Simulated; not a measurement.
# RbAl3: which structure is lowest, part 3 of 4

Aim: relax 2 candidate structures of RbAl3 by the same steps and rank them by energy.

DFT PBE, scalar-relativistic, plane waves, PAW. Earlier steps stand in the parts before.

## (8) A loose first relaxation (candidate B)

File input.yaml:

```yaml
crystal:
  lattice:
    - [3.2865530871, 1.8974923095, 2.6373806151]
    - [-3.2865530871, 1.8974923095, 2.6373806151]
    - [0.0, -3.7949846191, 2.6373806151]
  atoms:
    - { symbol: Rb, position: [0.0, 0.0, 0.0] }
    - { symbol: Al, position: [0.354145746, 0.5, 0.645854254] }
    - { symbol: Al, position: [0.645854254, 0.354145746, 0.5] }
    - { symbol: Al, position: [0.5, 0.645854254, 0.354145746] }
basis:
  ecutwfc: 420
kpoints:
  mp_grid: { grid: [6, 6, 6] }
hamiltonian:
  xc: pbe
scf:
  occupations: { method: gaussian, width: 0.1 }
  lower_state_search: "off"
output:
  forces: true
  stress: true
  eigenvalues: true
relax:
  adjacent_minimum: "off"
  f_tol: 0.04
  max_steps: 70
  cell: { stress_tol: 0.4 }
```

Started as:

```sh
$ dft run input.yaml --threads 1 --pin off --max-ram 2560MiB --backend cpu --events-out ev --progress --plain --runs-dir out
```

Output:

```text
Warning: RAYON_NUM_THREADS=1 ignored (pool sized by the plan → 1); use --threads N
[... 9 set-up lines as earlier in the session ...]
Crystal: 4 atoms, lattice volume = 98.684 Å³
Basis set: ecut = 420 eV, 1917 PW (Γ), exchange–correlation on 64×64×64 points (8 copies of the dense FFT grid, shifted against one another)
Bands: 13, of which v1, the nominal top of the filled ones, is band 9 counted from 1 (8 counted from 0)
Symmetry: 6 space group operations
Space group: R32 (ITA 155), of the structure as read, at distance tolerance 4.6e-5 Å
k-points: 32 of 216 (time reversal used)
[... 8 set-up lines as earlier in the session ...]
SCF iter   1: F=—  HF=-4858.708592 eV  |F-HF|=—  |Δ(HF+E_count)|=         —  Δρ=1.15e-2  dr2=1.72e-1  ethr=1.77e-3  ⟨swp⟩=8.7  Hψ=3564  notcnv=0
preconditioner: auto → Kerker (q_TF=auto, 2.055 Å⁻¹)  [metal: Δε(μ)=0.048 eV  Ē_g=8.606 eV  σ=0.100 eV  W_gap=0.26  n_scr=18 (ndim 8)  ℏωp=15.0 eV  f_vac=0.000  D(μ)=3.43/eV (n_scr^D=26)]
SCF iter   2: F=—  HF=-4858.666728 eV  |F-HF|=—  |Δ(HF+E_count)|=   4.19e-2  Δρ=4.68e-3  dr2=2.80e-2  ethr=9.55e-4  ⟨swp⟩=1.7  Hψ=698  notcnv=0
SCF iter   3: F=—  HF=-4858.661854 eV  |F-HF|=—  |Δ(HF+E_count)|=   4.87e-3  Δρ=8.09e-4  dr2=9.50e-4  ethr=1.55e-4  ⟨swp⟩=2.0  Hψ=537  notcnv=0
SCF iter   4: F=—  HF=-4858.661787 eV  |F-HF|=—  |Δ(HF+E_count)|=   6.74e-5  Δρ=4.21e-4  dr2=3.44e-4  ethr=5.28e-6  ⟨swp⟩=2.1  Hψ=599  notcnv=0
SCF iter   5: F=—  HF=-4858.661712 eV  |F-HF|=—  |Δ(HF+E_count)|=   7.41e-5  Δρ=7.36e-5  dr2=1.28e-5  ethr=1.91e-6  ⟨swp⟩=2.1  Hψ=540  notcnv=0
SCF iter   6: F=—  HF=-4858.661480 eV  |F-HF|=—  |Δ(HF+E_count)|=   2.32e-4  Δρ=2.11e-5  dr2=7.13e-7  ethr=7.10e-8  ⟨swp⟩=2.3  Hψ=629  notcnv=0  defer=1
SCF iter   7: F=-4858.661480 eV  HF=-4858.661480 eV  |F-HF|=3.65e-9  |Δ(HF+E_count)|=   1.30e-8  Δρ=3.37e-6  dr2=1.21e-8  ethr=5.56e-10  ⟨swp⟩=8.3  Hψ=2822  notcnv=0
SCF 1 converged in 7 iterations: F = -4858.661480 eV  dr2 = 1.21e-8
relax step   1: F+E_penalty+E_count = -4858.66148010 eV  Δ(F+E_penalty+E_count) = +0.000e0 eV  max|allowed force component| = 3.740e1 eV/Å  Δτ_max = 0.0000 Å  P = +62.206 GPa  Ω = 98.684 Å³  (7 SCF iters, dr2 threshold 1.00e-7 eV, accepted)
Crystal: 4 atoms, lattice volume = 106.616 Å³
Basis set: ecut = 420 eV, 2079 PW (Γ), exchange–correlation on 64×64×64 points (8 copies of the dense FFT grid, shifted against one another)
[... 2 set-up lines as earlier in the session ...]
SCF iter   1: F=—  HF=-4872.370354 eV  |F-HF|=—  |Δ(HF+E_count)|=         —  Δρ=2.65e-2  dr2=1.43e0  ethr=3.10e-3  ⟨swp⟩=7.2  Hψ=2848  notcnv=0
preconditioner: auto → Kerker (q_TF=auto, 2.028 Å⁻¹)  [metal: Δε(μ)=0.035 eV  Ē_g=8.464 eV  σ=0.100 eV  W_gap=0.20  n_scr=18 (ndim 8)  ℏωp=14.4 eV  f_vac=0.000  D(μ)=2.63/eV (n_scr^D=18)]
SCF iter   2: F=—  HF=-4871.968947 eV  |F-HF|=—  |Δ(HF+E_count)|=   4.01e-1  Δρ=1.27e-2  dr2=3.16e-1  ethr=3.10e-3  ⟨swp⟩=2.3  Hψ=840  notcnv=0  defer=2
SCF iter   3: F=—  HF=-4871.875579 eV  |F-HF|=—  |Δ(HF+E_count)|=   9.34e-2  Δρ=1.87e-3  dr2=4.94e-3  ethr=1.76e-3  ⟨swp⟩=2.2  Hψ=674  notcnv=0  defer=2
SCF iter   4: F=—  HF=-4871.875541 eV  |F-HF|=—  |Δ(HF+E_count)|=   3.80e-5  Δρ=3.67e-4  dr2=3.90e-4  ethr=2.75e-5  ⟨swp⟩=1.8  Hψ=698  notcnv=0  defer=2
SCF iter   5: F=—  HF=-4871.875674 eV  |F-HF|=—  |Δ(HF+E_count)|=   1.33e-4  Δρ=1.20e-4  dr2=2.82e-5  ethr=2.16e-6  ⟨swp⟩=2.3  Hψ=589  notcnv=0  defer=2
SCF iter   6: F=—  HF=-4871.875673 eV  |F-HF|=—  |Δ(HF+E_count)|=   1.37e-6  Δρ=3.18e-5  dr2=1.57e-6  ethr=1.57e-7  ⟨swp⟩=2.0  Hψ=544  notcnv=0  defer=2
SCF iter   7: F=-4871.875673 eV  HF=-4871.875673 eV  |F-HF|=1.12e-8  |Δ(HF+E_count)|=   1.74e-7  Δρ=5.75e-6  dr2=4.65e-8  ethr=2.22e-9  ⟨swp⟩=7.9  Hψ=2546  notcnv=0
SCF 2 converged in 7 iterations: F = -4871.875673 eV  dr2 = 4.65e-8
relax step   2: F+E_penalty+E_count = -4871.87567313 eV  Δ(F+E_penalty+E_count) = -1.321e1 eV  max|allowed force component| = 1.336e1 eV/Å  Δτ_max = 0.1278 Å  P = +24.545 GPa  Ω = 106.616 Å³  energy of the carried Pulay correction = -1.750e-3 eV  (7 SCF iters, dr2 threshold 4.00e-7 eV, accepted)
Crystal: 4 atoms, lattice volume = 112.699 Å³
Basis set: ecut = 420 eV, 2211 PW (Γ), exchange–correlation on 64×64×64 points (8 copies of the dense FFT grid, shifted against one another)
iter 1 solved again at ethr=2.55e-3 eV; its pass at ethr=3.10e-3 eV (dr2=4.59e-1 eV) is discarded
SCF iter   1: F=—  HF=-4875.675271 eV  |F-HF|=—  |Δ(HF+E_count)|=         —  Δρ=1.31e-2  dr2=4.59e-1  ethr=2.55e-3  ⟨swp⟩=1.0  Hψ=3485  notcnv=0
preconditioner: auto → Kerker (q_TF=auto, 2.010 Å⁻¹)  [metal: Δε(μ)=0.029 eV  Ē_g=8.315 eV  σ=0.100 eV  W_gap=0.16  n_scr=18 (ndim 8)  ℏωp=14.0 eV  f_vac=0.000  D(μ)=2.79/eV (n_scr^D=18)]
SCF iter   2: F=—  HF=-4875.554220 eV  |F-HF|=—  |Δ(HF+E_count)|=   1.21e-1  Δρ=6.42e-3  dr2=1.12e-1  ethr=2.55e-3  ⟨swp⟩=1.5  Hψ=469  notcnv=0
SCF iter   3: F=—  HF=-4875.518288 eV  |F-HF|=—  |Δ(HF+E_count)|=   3.59e-2  Δρ=6.76e-4  dr2=1.32e-3  ethr=6.23e-4  ⟨swp⟩=2.2  Hψ=812  notcnv=0
SCF iter   4: F=—  HF=-4875.518195 eV  |F-HF|=—  |Δ(HF+E_count)|=   9.35e-5  Δρ=2.26e-4  dr2=1.33e-4  ethr=7.35e-6  ⟨swp⟩=2.2  Hψ=631  notcnv=0
SCF iter   5: F=—  HF=-4875.518168 eV  |F-HF|=—  |Δ(HF+E_count)|=   2.68e-5  Δρ=5.01e-5  dr2=7.98e-6  ethr=7.37e-7  ⟨swp⟩=2.7  Hψ=591  notcnv=0
SCF iter   6: F=-4875.518168 eV  HF=-4875.518168 eV  |F-HF|=7.24e-8  |Δ(HF+E_count)|=   4.22e-7  Δρ=1.28e-5  dr2=2.34e-7  ethr=2.22e-9  ⟨swp⟩=5.7  Hψ=2647  notcnv=0
SCF 3 converged in 6 iterations: F = -4875.518168 eV  dr2 = 2.34e-7
relax step   3: F+E_penalty+E_count = -4875.51816780 eV  Δ(F+E_penalty+E_count) = -3.642e0 eV  max|allowed force component| = 6.397e0 eV/Å  Δτ_max = 0.0579 Å  P = +11.428 GPa  Ω = 112.699 Å³  energy of the carried Pulay correction = -3.004e-3 eV  (6 SCF iters, dr2 threshold 4.00e-7 eV, accepted)
Crystal: 4 atoms, lattice volume = 112.217 Å³
Basis set: ecut = 420 eV, 2203 PW (Γ), exchange–correlation on 64×64×64 points (8 copies of the dense FFT grid, shifted against one another)
iter 1 solved again at ethr=1.62e-3 eV; its pass at ethr=3.10e-3 eV (dr2=2.91e-1 eV) is discarded
SCF iter   1: F=—  HF=-4877.375213 eV  |F-HF|=—  |Δ(HF+E_count)|=         —  Δρ=9.64e-3  dr2=2.91e-1  ethr=1.62e-3  ⟨swp⟩=1.0  Hψ=3415  notcnv=0
preconditioner: auto → none  [insulator: Δε(μ)=0.157 eV  Ē_g=8.266 eV  σ=0.100 eV  W_gap=0.70  n_scr=12 (ndim 8)  ℏωp=14.0 eV  f_vac=0.000  D(μ)=2.57/eV (n_scr^D=18)  ε∞_Penn≈3.9]
SCF iter   2: F=—  HF=-4877.287497 eV  |F-HF|=—  |Δ(HF+E_count)|=   8.77e-2  Δρ=2.70e-3  dr2=2.22e-2  ethr=1.61e-3  ⟨swp⟩=2.4  Hψ=715  notcnv=0
SCF iter   3: F=—  HF=-4877.281013 eV  |F-HF|=—  |Δ(HF+E_count)|=   6.48e-3  Δρ=1.13e-3  dr2=9.73e-4  ethr=1.23e-4  ⟨swp⟩=1.8  Hψ=766  notcnv=0
SCF iter   4: F=—  HF=-4877.280699 eV  |F-HF|=—  |Δ(HF+E_count)|=   3.15e-4  Δρ=2.21e-4  dr2=4.04e-5  ethr=5.41e-6  ⟨swp⟩=2.2  Hψ=603  notcnv=0
SCF iter   5: F=—  HF=-4877.280707 eV  |F-HF|=—  |Δ(HF+E_count)|=   8.30e-6  Δρ=3.34e-5  dr2=8.99e-7  ethr=2.25e-7  ⟨swp⟩=2.4  Hψ=710  notcnv=0
SCF iter   6: F=-4877.280707 eV  HF=-4877.280707 eV  |F-HF|=3.98e-9  |Δ(HF+E_count)|=   3.20e-7  Δρ=4.07e-6  dr2=1.58e-8  ethr=2.22e-9  ⟨swp⟩=6.5  Hψ=2297  notcnv=0
SCF 4 converged in 6 iterations: F = -4877.280707 eV  dr2 = 1.58e-8
relax step   4: F+E_penalty+E_count = -4877.28070728 eV  Δ(F+E_penalty+E_count) = -1.763e0 eV  max|allowed force component| = 2.806e0 eV/Å  Δτ_max = 0.0771 Å  P = +5.191 GPa  Ω = 112.217 Å³  energy of the carried Pulay correction = -2.907e-3 eV  (6 SCF iters, dr2 threshold 4.00e-7 eV, accepted)
Crystal: 4 atoms, lattice volume = 110.337 Å³
Basis set: ecut = 420 eV, 2155 PW (Γ), exchange–correlation on 64×64×64 points (8 copies of the dense FFT grid, shifted against one another)
iter 1 solved again at ethr=6.24e-4 eV; its pass at ethr=3.10e-3 eV (dr2=1.12e-1 eV) is discarded
SCF iter   1: F=—  HF=-4878.018371 eV  |F-HF|=—  |Δ(HF+E_count)|=         —  Δρ=6.16e-3  dr2=1.13e-1  ethr=6.24e-4  ⟨swp⟩=1.0  Hψ=3351  notcnv=0
preconditioner: auto → Kerker (q_TF=auto, 2.017 Å⁻¹)  [metal: Δε(μ)=0.021 eV  Ē_g=8.243 eV  σ=0.100 eV  W_gap=0.12  n_scr=12 (ndim 8)  ℏωp=14.1 eV  f_vac=0.000  D(μ)=3.38/eV (n_scr^D=24)]
SCF iter   2: F=—  HF=-4877.992726 eV  |F-HF|=—  |Δ(HF+E_count)|=   2.56e-2  Δρ=3.41e-3  dr2=3.45e-2  ethr=6.24e-4  ⟨swp⟩=1.0  Hψ=416  notcnv=0
SCF iter   3: F=—  HF=-4877.982567 eV  |F-HF|=—  |Δ(HF+E_count)|=   1.02e-2  Δρ=3.01e-4  dr2=1.02e-4  ethr=1.92e-4  ⟨swp⟩=2.0  Hψ=564  notcnv=0
SCF iter   4: F=—  HF=-4877.982708 eV  |F-HF|=—  |Δ(HF+E_count)|=   1.41e-4  Δρ=9.23e-5  dr2=1.79e-5  ethr=5.65e-7  ⟨swp⟩=2.2  Hψ=682  notcnv=0
SCF iter   5: F=—  HF=-4877.982710 eV  |F-HF|=—  |Δ(HF+E_count)|=   1.19e-6  Δρ=1.60e-5  dr2=4.35e-7  ethr=9.96e-8  ⟨swp⟩=2.1  Hψ=546  notcnv=0
SCF iter   6: F=-4877.982710 eV  HF=-4877.982710 eV  |F-HF|=3.15e-9  |Δ(HF+E_count)|=   2.37e-7  Δρ=3.63e-6  dr2=3.03e-8  ethr=2.22e-9  ⟨swp⟩=6.2  Hψ=2300  notcnv=0
SCF 5 converged in 6 iterations: F = -4877.982710 eV  dr2 = 3.03e-8
relax step   5: F+E_penalty+E_count = -4877.98270975 eV  Δ(F+E_penalty+E_count) = -7.020e-1 eV  max|allowed force component| = 1.190e0 eV/Å  Δτ_max = 0.0604 Å  P = +2.745 GPa  Ω = 110.337 Å³  energy of the carried Pulay correction = -2.526e-3 eV  (6 SCF iters, dr2 threshold 4.00e-7 eV, accepted)
Crystal: 4 atoms, lattice volume = 118.581 Å³
Basis set: ecut = 420 eV, 2317 PW (Γ), exchange–correlation on 64×64×64 points (8 copies of the dense FFT grid, shifted against one another)
iter 1 solved again at ethr=1.06e-3 eV; its pass at ethr=3.10e-3 eV (dr2=1.91e-1 eV) is discarded
SCF iter   1: F=—  HF=-4878.156294 eV  |F-HF|=—  |Δ(HF+E_count)|=         —  Δρ=7.42e-3  dr2=1.88e-1  ethr=1.06e-3  ⟨swp⟩=1.0  Hψ=3306  notcnv=0
preconditioner: auto → Kerker (q_TF=auto, 1.993 Å⁻¹)  [metal: Δε(μ)=0.076 eV  Ē_g=8.096 eV  σ=0.100 eV  W_gap=0.37  n_scr=12 (ndim 8)  ℏωp=13.6 eV  f_vac=0.000  D(μ)=2.95/eV (n_scr^D=24)]
SCF iter   2: F=—  HF=-4878.115133 eV  |F-HF|=—  |Δ(HF+E_count)|=   4.12e-2  Δρ=4.44e-3  dr2=6.86e-2  ethr=1.04e-3  ⟨swp⟩=1.0  Hψ=416  notcnv=0
SCF iter   3: F=—  HF=-4878.094581 eV  |F-HF|=—  |Δ(HF+E_count)|=   2.06e-2  Δρ=5.42e-4  dr2=5.67e-4  ethr=3.81e-4  ⟨swp⟩=2.0  Hψ=664  notcnv=0
SCF iter   4: F=—  HF=-4878.094644 eV  |F-HF|=—  |Δ(HF+E_count)|=   6.28e-5  Δρ=1.69e-4  dr2=1.08e-4  ethr=3.15e-6  ⟨swp⟩=2.4  Hψ=648  notcnv=0
SCF iter   5: F=—  HF=-4878.094613 eV  |F-HF|=—  |Δ(HF+E_count)|=   3.14e-5  Δρ=4.54e-5  dr2=4.34e-6  ethr=6.01e-7  ⟨swp⟩=2.1  Hψ=564  notcnv=0
SCF iter   6: F=-4878.094614 eV  HF=-4878.094614 eV  |F-HF|=3.92e-8  |Δ(HF+E_count)|=   1.21e-6  Δρ=7.17e-6  dr2=7.13e-8  ethr=2.22e-9  ⟨swp⟩=7.2  Hψ=2676  notcnv=0
SCF 6 converged in 6 iterations: F = -4878.094614 eV  dr2 = 7.13e-8
relax step   6: F+E_penalty+E_count = -4878.09461393 eV  Δ(F+E_penalty+E_count) = -1.119e-1 eV  max|allowed force component| = 5.992e-1 eV/Å  Δτ_max = 0.1417 Å  P = -0.860 GPa  Ω = 118.581 Å³  energy of the carried Pulay correction = -4.150e-3 eV  (6 SCF iters, dr2 threshold 4.00e-7 eV, accepted)
Crystal: 4 atoms, lattice volume = 117.254 Å³
Basis set: ecut = 420 eV, 2329 PW (Γ), exchange–correlation on 64×64×64 points (8 copies of the dense FFT grid, shifted against one another)
iter 1 solved again at ethr=1.64e-4 eV; its pass at ethr=3.10e-3 eV (dr2=2.95e-2 eV) is discarded
SCF iter   1: F=—  HF=-4878.245872 eV  |F-HF|=—  |Δ(HF+E_count)|=         —  Δρ=3.40e-3  dr2=2.98e-2  ethr=1.64e-4  ⟨swp⟩=1.1  Hψ=3367  notcnv=0
preconditioner: auto → Kerker (q_TF=auto, 1.996 Å⁻¹)  [metal: Δε(μ)=0.069 eV  Ē_g=8.110 eV  σ=0.100 eV  W_gap=0.37  n_scr=12 (ndim 8)  ℏωp=13.7 eV  f_vac=0.000  D(μ)=3.25/eV (n_scr^D=24)]
SCF iter   2: F=—  HF=-4878.241734 eV  |F-HF|=—  |Δ(HF+E_count)|=   4.14e-3  Δρ=2.11e-3  dr2=1.11e-2  ethr=1.64e-4  ⟨swp⟩=1.0  Hψ=416  notcnv=0
SCF iter   3: F=—  HF=-4878.239620 eV  |F-HF|=—  |Δ(HF+E_count)|=   2.11e-3  Δρ=2.89e-4  dr2=1.63e-4  ethr=6.17e-5  ⟨swp⟩=2.0  Hψ=543  notcnv=0
SCF iter   4: F=—  HF=-4878.239687 eV  |F-HF|=—  |Δ(HF+E_count)|=   6.69e-5  Δρ=6.26e-5  dr2=7.89e-6  ethr=9.06e-7  ⟨swp⟩=2.8  Hψ=699  notcnv=0
SCF iter   5: F=—  HF=-4878.239691 eV  |F-HF|=—  |Δ(HF+E_count)|=   4.29e-6  Δρ=1.76e-5  dr2=7.27e-7  ethr=4.38e-8  ⟨swp⟩=2.7  Hψ=633  notcnv=0
SCF iter   6: F=-4878.239691 eV  HF=-4878.239691 eV  |F-HF|=1.20e-8  |Δ(HF+E_count)|=   4.26e-7  Δρ=3.60e-6  dr2=2.94e-8  ethr=2.22e-9  ⟨swp⟩=6.1  Hψ=2265  notcnv=0
SCF 7 converged in 6 iterations: F = -4878.239691 eV  dr2 = 2.94e-8
relax step   7: F+E_penalty+E_count = -4878.23969138 eV  Δ(F+E_penalty+E_count) = -1.451e-1 eV  max|allowed force component| = 9.002e-2 eV/Å  Δτ_max = 0.0732 Å  P = -0.493 GPa  Ω = 117.254 Å³  energy of the carried Pulay correction = -3.897e-3 eV  (6 SCF iters, dr2 threshold 4.00e-7 eV, accepted)
Crystal: 4 atoms, lattice volume = 116.009 Å³
Basis set: ecut = 420 eV, 2305 PW (Γ), exchange–correlation on 64×64×64 points (8 copies of the dense FFT grid, shifted against one another)
iter 1 solved again at ethr=3.08e-6 eV; its pass at ethr=3.10e-3 eV (dr2=5.54e-4 eV) is discarded
SCF iter   1: F=—  HF=-4878.244304 eV  |F-HF|=—  |Δ(HF+E_count)|=         —  Δρ=4.67e-4  dr2=6.43e-4  ethr=3.08e-6  ⟨swp⟩=2.1  Hψ=3025  notcnv=0
preconditioner: auto → Kerker (q_TF=auto, 2.000 Å⁻¹)  [metal: Δε(μ)=0.055 eV  Ē_g=8.129 eV  σ=0.100 eV  W_gap=0.30  n_scr=12 (ndim 8)  ℏωp=13.8 eV  f_vac=0.000  D(μ)=3.40/eV (n_scr^D=24)]
SCF iter   2: F=—  HF=-4878.244158 eV  |F-HF|=—  |Δ(HF+E_count)|=   1.46e-4  Δρ=2.67e-4  dr2=2.09e-4  ethr=3.08e-6  ⟨swp⟩=1.1  Hψ=419  notcnv=0
SCF iter   3: F=—  HF=-4878.244121 eV  |F-HF|=—  |Δ(HF+E_count)|=   3.68e-5  Δρ=3.84e-5  dr2=5.33e-6  ethr=1.16e-6  ⟨swp⟩=2.0  Hψ=545  notcnv=0
SCF iter   4: F=—  HF=-4878.244120 eV  |F-HF|=—  |Δ(HF+E_count)|=   1.28e-6  Δρ=1.35e-5  dr2=4.33e-7  ethr=2.96e-8  ⟨swp⟩=2.0  Hψ=574  notcnv=0
SCF iter   5: F=-4878.244120 eV  HF=-4878.244120 eV  |F-HF|=2.72e-9  |Δ(HF+E_count)|=   6.04e-8  Δρ=3.10e-6  dr2=2.51e-8  ethr=2.22e-9  ⟨swp⟩=5.1  Hψ=1980  notcnv=0
SCF 8 converged in 5 iterations: F = -4878.244120 eV  dr2 = 2.51e-8
relax step   8: F+E_penalty+E_count = -4878.24411989 eV  Δ(F+E_penalty+E_count) = -4.429e-3 eV  max|allowed force component| = 1.450e-2 eV/Å  Δτ_max = 0.0086 Å  P = -0.160 GPa  Ω = 116.009 Å³  energy of the carried Pulay correction = -3.657e-3 eV  (5 SCF iters, dr2 threshold 4.00e-7 eV, accepted)
Basis set: ecut = 420 eV, 2305 PW (Γ), exchange–correlation on 72×72×72 points (8 copies of the dense FFT grid, shifted against one another)
[... 1 set-up line as earlier in the session ...]
iter 1 solved again at ethr=3.22e-7 eV; its pass at ethr=3.10e-3 eV (dr2=5.79e-5 eV) is discarded
SCF iter   1: F=—  HF=-4878.279540 eV  |F-HF|=—  |Δ(HF+E_count)|=         —  Δρ=3.39e-4  dr2=2.95e-5  ethr=3.22e-7  ⟨swp⟩=3.0  Hψ=4117  notcnv=0
preconditioner: auto → Kerker (q_TF=auto, 2.000 Å⁻¹)  [metal: Δε(μ)=0.049 eV  Ē_g=8.129 eV  σ=0.100 eV  W_gap=0.27  n_scr=12 (ndim 8)  ℏωp=13.8 eV  f_vac=0.000  D(μ)=3.43/eV (n_scr^D=24)]
SCF iter   2: F=—  HF=-4878.279745 eV  |F-HF|=—  |Δ(HF+E_count)|=   2.05e-4  Δρ=1.83e-4  dr2=1.03e-5  ethr=1.64e-7  ⟨swp⟩=2.0  Hψ=580  notcnv=0
SCF iter   3: F=—  HF=-4878.279840 eV  |F-HF|=—  |Δ(HF+E_count)|=   9.54e-5  Δρ=1.11e-5  dr2=2.48e-7  ethr=5.74e-8  ⟨swp⟩=2.0  Hψ=584  notcnv=0
SCF iter   4: F=—  HF=-4878.279840 eV  |F-HF|=—  |Δ(HF+E_count)|=   7.18e-8  Δρ=2.75e-6  dr2=1.20e-8  ethr=1.38e-9  ⟨swp⟩=2.0  Hψ=586  notcnv=0
SCF iter   5: F=-4878.279840 eV  HF=-4878.279840 eV  |F-HF|=6.00e-11  |Δ(HF+E_count)|=   1.16e-8  Δρ=7.36e-7  dr2=8.31e-10  ethr=1.42e-11  ⟨swp⟩=6.1  Hψ=2311  notcnv=0
SCF 9 converged in 5 iterations: F = -4878.279840 eV  dr2 = 8.31e-10
relax step   9: F+E_penalty+E_count = -4878.27984028 eV  Δ(F+E_penalty+E_count) = -3.572e-2 eV  max|allowed force component| = 7.873e-3 eV/Å  Δτ_max = 0.0000 Å  P = +0.060 GPa  Ω = 116.009 Å³  stress off target by 1.50e-1 GPa  SCF on the basis re-selected at this cell (its energy is not comparable with the rows above)  (5 SCF iters)
basis re-selected at this cell: Δ(F+E_penalty+E_count) = -3.572e-2 eV, ΔP = +0.220 GPa vs the last step (what re-selecting the basis moved, of the pressure what is left beyond the Pulay correction that the steps carried, after the strain that the cell walked since its last selection, with what the two solves' SCF thresholds leave and, on support functions, any second-order correction that the steps lacked; it is no measure of the basis error at this ecutwfc). The dense FFT grid was sized anew with the basis: this SCF ran on 36×36×36 points, the steps before it on 32×32×32, so part of this shift can come from that change (see relax.cell in the input reference). This SCF's stress stands 1.50e-1 GPa from its target on what of the cell is left free (relax.cell.stress_tol is 4.00e-1 GPa) and its largest allowed force component is 7.87e-3 eV/Å (relax.f_tol is 4.00e-2 eV/Å): within both
SCF converged after 5 iterations
Free energy (F): -4878.279840 eV
Harris-Foulkes:  -4878.279840 eV  (|F-HF|=6.00e-11)
Internal energy: -4878.262689 eV  (E = F + TS)
E sigma→0 (E₀):  -4878.271265 eV
Entropy (-TS):   -0.017151 eV (-4.288 meV/atom)
Fermi energy:    4.375561 eV
--- Per-component energies (eV) ---
  E_band       = -73.397883
  E_kinetic    = 253.833180
  E_local      = -607.066761  (includes V_loc(G=0)·N_el)
  E_nonlocal   = 206.003894
  E_hartree    = 169.797133
  E_xc         = -245.317440
  E_vxc        = -217.837185  (∫ρ·V_xc dr)
  E_paw        = -4019.961583  (= ΣΔE_a)
  E_vpaw       = -47.925536  (= ΣTr[D̂ρ^β])
  E_aug_tail   = -0.000007  (compensation charges beyond the density's cutoff)
  E_ewald      = -635.551105
  E_smearing   = -0.017151  (= −TS)
  E_closure    = 0.000000  (closes the sum)
  Σ components = -4878.279840   (vs F -4878.279840, Δ=0.00e0)
--- Forces (eV/Å), atoms counted from 1 ---
  atom   1  Rb    -0.00000000     0.00000000     0.00000000
  atom   2  Al     0.00393652     0.00681826     0.00000000
  atom   3  Al    -0.00787304     0.00000000     0.00000000
  atom   4  Al     0.00393652    -0.00681826    -0.00000000
  max |Σ_I F_I| component: 1.28e-16 eV/Å
--- Stress (GPa, compression-positive) ---
        0.149983      -0.000000      -0.000000
       -0.000000       0.149983       0.000000
       -0.000000       0.000000      -0.119225
  P = ⅓ Tr σ = 0.0602 GPa (0.602 kbar)
--- Band table (eV; the first three rows and the last of 32) ---
  k-point 0: bands = ["-22.6600", "-6.8863", "-6.8509", "-6.8509", "-3.0867", "2.2606", "2.2606", "2.9439", "4.1290", "4.1290", "5.6032", "6.2358", "6.2358"]
  k-point 1: bands = ["-22.6594", "-6.9160", "-6.8665", "-6.8494", "-2.8832", "1.1482", "2.6835", "3.3133", "3.7023", "4.8194", "5.5009", "6.3232", "6.5423"]
  k-point 2: bands = ["-22.6582", "-6.9923", "-6.8730", "-6.8486", "-2.3617", "0.0377", "2.5762", "3.5632", "4.0434", "4.7055", "5.5878", "6.6339", "7.8029"]
  k-point 31: bands = ["-22.6539", "-6.9528", "-6.9528", "-6.9287", "-0.5679", "-0.3070", "-0.3070", "2.9263", "3.6844", "3.6844", "6.9051", "7.3154", "9.8138"]
--- Relaxed structure (8 steps of the walk, 8 accepted, 1 SCFs on fresh bases) ---
  F+E_penalty+E_count = -4878.27984028 eV   max|allowed force component| = 7.873e-3 eV/Å   (the final SCF, on the basis selected at the relaxed cell)
  cell:  # Å, volume = 116.0089 Å³
    - [3.9342440825241707, 2.27143688008935, 2.163605643431658]
    - [-3.9342440825241707, 2.27143688008935, 2.163605643431658]
    - [2.094151719987517e-33, -4.542873760219718, 2.1636056433885957]
  atoms:
    - { symbol: Rb, position: [2.3265711704626395e-19, 1.024393974784962e-18, -1.2570510918483716e-18] }
    - { symbol: Al, position: [0.29586941373036835, 0.5, 0.7041305862696315] }
    - { symbol: Al, position: [0.7041305862696315, 0.2958694137303683, 0.5] }
    - { symbol: Al, position: [0.5000000000000001, 0.7041305862696317, 0.29586941373036835] }
```

Run time: 53 s. Hardware: 1 thread of Arm Neoverse V1, shared host; peak memory 0.36 GiB.

Relaxation path:

```
step  energy from step 1 (eV/cell)  largest force component (eV/Å)  pressure (GPa)  volume (Å³)
   1                        0.0000                         37.4032           62.21        98.68
   2                      -13.2142                         13.3551           24.54       106.62
   3                      -16.8567                          6.3973           11.43       112.70
   4                      -18.6192                          2.8055            5.19       112.22
   5                      -19.3212                          1.1904            2.75       110.34
   6                      -19.4331                          0.5992           -0.86       118.58
   7                      -19.5782                          0.0900           -0.49       117.25
   8                      -19.5826                          0.0145           -0.16       116.01
   9                      -19.6184                          0.0079            0.06       116.01
```

Step 1 is the start. Step 9 repeats the geometry before it on a plane-wave basis chosen anew for that cell, so its energy need not be comparable with the rows above.

Lengths and angles in the start's conventional setting:

|  | before | after | change |
| --- | --- | --- | --- |
| a (Å) | 6.573 | 7.868 | +19.7 % |
| b (Å) | 6.573 | 7.868 | +19.7 % |
| c (Å) | 7.912 | 6.491 | -18.0 % |
| volume (Å³/atom) | 24.67 | 29.00 | +17.6 % |
| shortest distance (Å) | 1.661 | 2.782 | +67.5 % |
| space group (0.01 Å) | R32 | R32 | same |

The run keeps the 6 symmetry operations of the start, so it could not have lowered the symmetry.

(Part 3 of 4 ends here.)
